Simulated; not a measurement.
**wB97M-V/6-31G(d) (spherical functions) run of CH3F3Si (methyltrifluorosilane)**

What is the electronic atomisation energy of CH3F3Si (methyltrifluorosilane) at wB97M-V/6-31G* (spherical functions)? 

The calculation is run with an electronic-structure code.

76 further runs of the same task are left out: 76 set aside as unsound or not needed.

### Step 1. The system as given

CH3F3Si has 8 atoms, charge 0, and is taken as a singlet. SMILES: `C[Si](F)(F)F`. The shape is that of a PBE0-D4/def2-TZVP optimisation.

Bond lengths: C1–Si2 1.828 Å, Si2–F3 1.579 Å, Si2–F4 1.579 Å, Si2–F5 1.579 Å, C1–H6 1.092 Å, C1–H7 1.092 Å, C1–H8 1.092 Å. Some angles: C1–Si2–F3 111.8°, C1–Si2–F4 111.8°, C1–Si2–F5 111.8°, F3–Si2–F4 107.1°, F3–Si2–F5 107.1°, F4–Si2–F5 107.1°, Si2–C1–H6 110.5°, Si2–C1–H7 110.5°, Si2–C1–H8 110.5°, H6–C1–H7 108.4°.

### Step 2. A single-point energy at wB97M-V/6-31G(d) (spherical functions)

run.yaml reads:

```yaml
crystal:
  periodic: [false, false, false]
  atoms:
    - {symbol: C, position_ang: [-0.805300, -0.182700, 0.524000]}
    - {symbol: Si, position_ang: [0.702800, 0.141500, -0.456400]}
    - {symbol: F, position_ang: [1.973400, -0.547200, 0.179200]}
    - {symbol: F, position_ang: [0.569400, -0.403000, -1.932400]}
    - {symbol: F, position_ang: [1.014000, 1.686000, -0.557800]}
    - {symbol: H, position_ang: [-1.002200, -1.255200, 0.579500]}
    - {symbol: H, position_ang: [-0.690300, 0.199900, 1.540100]}
    - {symbol: H, position_ang: [-1.669800, 0.303700, 0.067900]}
basis:
  gaussian:
    orbitals: 6-31G_st_-spherical.json
hamiltonian:
  xc: {name: wB97M-V}
accuracy: high
output: {orbitals: {seedname: orbitals}}
```

The basis set 6-31G* is read from a file made from the Basis Set Exchange's data (not shown).

Command:

```sh
$ dft run run.yaml --threads 1 --pin off --max-ram 3480MiB --events-out events.jsonl --progress --plain --runs-dir runs
```

Standard output:

```text
Warning: RAYON_NUM_THREADS=1 ignored (pool sized by the plan → 1); use --threads N
Functional definition: wB97M-V
  name "wB97M-V"
  parameter omega = 0.3/bohr
  parameter cx = 0.15
  parameter cx01 = 1.007
  parameter cx10 = 0.259
  parameter css00 = 0.443
  parameter css04 = -1.437
  parameter css10 = -4.535
  parameter css20 = -3.390
  parameter css43 = 4.278
  parameter cos00 = 1.000
  parameter cos10 = 1.358
  parameter cos20 = 2.924
  parameter cos21 = -8.812
  parameter cos60 = -1.390
  parameter cos61 = 9.142
  parameter b = 6.0
  parameter c = 0.01
  gx(w, u) = 1 - cx + cx01*u + cx10*w
  gss(w, u) = css00 + css04*u^4 + css10*w + css20*w^2 + css43*w^4*u^3
  gos(w, u) = cos00 + cos10*w + (cos20 + cos21*u)*w^2 + (cos60 + cos61*u)*w^6
  exchange = spin_sum(e_x_unif_sr(omega)*gx(b97_w, b97_u_x)) + cx*exact_x_sr(omega) + exact_x_lr(omega)
  correlation = spin_sum(e_c_pw_mod_same_spin*gss(b97_w, b97_u_same))
      + integral(e_c_pw_mod_opposite_spin*gos(b97_w_opposite, b97_u_opposite)) + vv10(b, c)
1788 factors; integrals over basis functions are off by at most 3.9e-9 eV
341 factors; integrals over basis functions are off by at most 2.2e-9 eV
mean field evaluation 1: about -17112.0914 eV, gradient 4.8e1 eV
mean field evaluation 2: about -17113.1269 eV, gradient 4.5e1 eV
mean field evaluation 4: about -17116.0429 eV, gradient 1.1e0 eV
mean field evaluation 8: about -17116.1692 eV, gradient 1.9e-2 eV
mean field evaluation 16: about -17116.1692 eV, gradient 1.9e-6 eV
mean field -17116.16916429 eV, -629.0076150314 hartree, gradient 3.1e-8 eV, S^2 0.000000; 0 other end points of the search recorded, 0 dependent functions left out
reference -17116.16916873 eV, -629.0076151947 hartree; 25, 25 occupied and 55, 55 virtual orbitals, 1788 factors
Total energy: -17116.16916873 eV, -629.0076151947 hartree
```

It took 72 s on 1 thread of Arm Neoverse V1, shared host; peak memory 0.53 GiB.

### Step 3. The C atom

molecule.yaml reads:

```yaml
crystal:
  periodic: [false, false, false]
  atoms:
    - symbol: C
      position_ang: [0.000000, 0.000000, 0.000000]
basis:
  gaussian: {orbitals: 6-31G_st_-spherical.json}
magnetization: {spin_polarized: true, initial_magnetization: 2}
hamiltonian: {xc: {name: wB97M-V}}
accuracy: high
```

The basis set 6-31G* is read from a file made from the Basis Set Exchange's data (not shown).

Run the same way, it converges to -37.83053 Eh (log not shown).

### Step 4. The F atom, same level

input.yaml reads:

```yaml
crystal:
  periodic: [false, false, false]
  atoms:
    - {symbol: F, position_ang: [0.000000, 0.000000, 0.000000]}
basis:
  gaussian:
    orbitals: 6-31G_st_-spherical.json
hamiltonian:
  xc: {name: wB97M-V}
accuracy: high
magnetization:
  spin_polarized: true
  initial_magnetization: 1
```

The basis set 6-31G* is read from a file made from the Basis Set Exchange's data (not shown).

Run the same way, it converges to -99.69042 Eh (log not shown).

### Step 5. The H atom, same level

run.yaml reads:

```yaml
crystal:
  periodic: [false, false, false]
  atoms:
    - {symbol: H, position_ang: [0.000000, 0.000000, 0.000000]}
basis:
  gaussian: {orbitals: "6-31G*"}
hamiltonian: {xc: {name: wB97M-V}}
accuracy: high
magnetization: {spin_polarized: true, initial_magnetization: 1}
```

Run the same way, it converges to -0.49108 Eh (log not shown).

### Step 6. The Si atom

input.yaml reads:

```yaml
crystal:
  periodic: [false, false, false]
  atoms:
    - {symbol: Si, position_ang: [0.000000, 0.000000, 0.000000]}
basis:
  gaussian:
    orbitals: 6-31G_st_-spherical.json
magnetization:
  spin_polarized: true
  initial_magnetization: 2
hamiltonian:
  xc: {name: wB97M-V}
accuracy: high
```

The basis set 6-31G* is read from a file made from the Basis Set Exchange's data (not shown).

Command:

```sh
$ dft run input.yaml --threads 1 --pin off --max-ram 3480MiB --events-out events.jsonl --progress --plain --runs-dir runs
```

Standard output, shortened:

```text
Warning: RAYON_NUM_THREADS=1 ignored (pool sized by the plan → 1); use --threads N
[... 2 set-up lines as earlier in the session ...]
[...]
  gx(w, u) = 1 - cx + cx01*u + cx10*w
  gss(w, u) = css00 + css04*u^4 + css10*w + css20*w^2 + css43*w^4*u^3
  gos(w, u) = cos00 + cos10*w + (cos20 + cos21*u)*w^2 + (cos60 + cos61*u)*w^6
[...]
      + integral(e_c_pw_mod_opposite_spin*gos(b97_w_opposite, b97_u_opposite)) + vv10(b, c)
141 factors; integrals over basis functions are off by at most 2.6e-9 eV
71 factors; integrals over basis functions are off by at most 1.7e-9 eV
[...]
mean field -7873.12738276 eV, -289.3320947189 hartree, gradient 8.8e-8 eV, S^2 2.000591; 0 other end points of the search recorded, 0 dependent functions left out
reference -7873.12738476 eV, -289.3320947927 hartree; 8, 6 occupied and 10, 12 virtual orbitals, 141 factors
Total energy: -7873.12738476 eV, -289.3320947927 hartree
```

Wall time 5.1 s (1 thread of Arm Neoverse V1, shared host); peak memory 0.23 GiB.

### Step 7. Summary of results

At wB97M-V/6-31G* (spherical functions):

```
                     quantity          value
       molecule: total energy  -629.00762 Eh
        molecule: HOMO energy      -12.48 eV
        molecule: LUMO energy        3.52 eV
      molecule: HOMO–LUMO gap       16.00 eV
         C atom: total energy   -37.83053 Eh
                 C atom: ⟨S²⟩          2.001
         F atom: total energy   -99.69042 Eh
                 F atom: ⟨S²⟩          0.751
         H atom: total energy    -0.49108 Eh
                 H atom: ⟨S²⟩          0.750
        Si atom: total energy  -289.33209 Eh
                Si atom: ⟨S²⟩          2.001
electronic atomisation energy      35.388 eV
```

**Reading.** Taking the molecule apart into free atoms costs 35.39 eV (816 kcal/mol), before zero-point energy and without spin-orbit coupling.
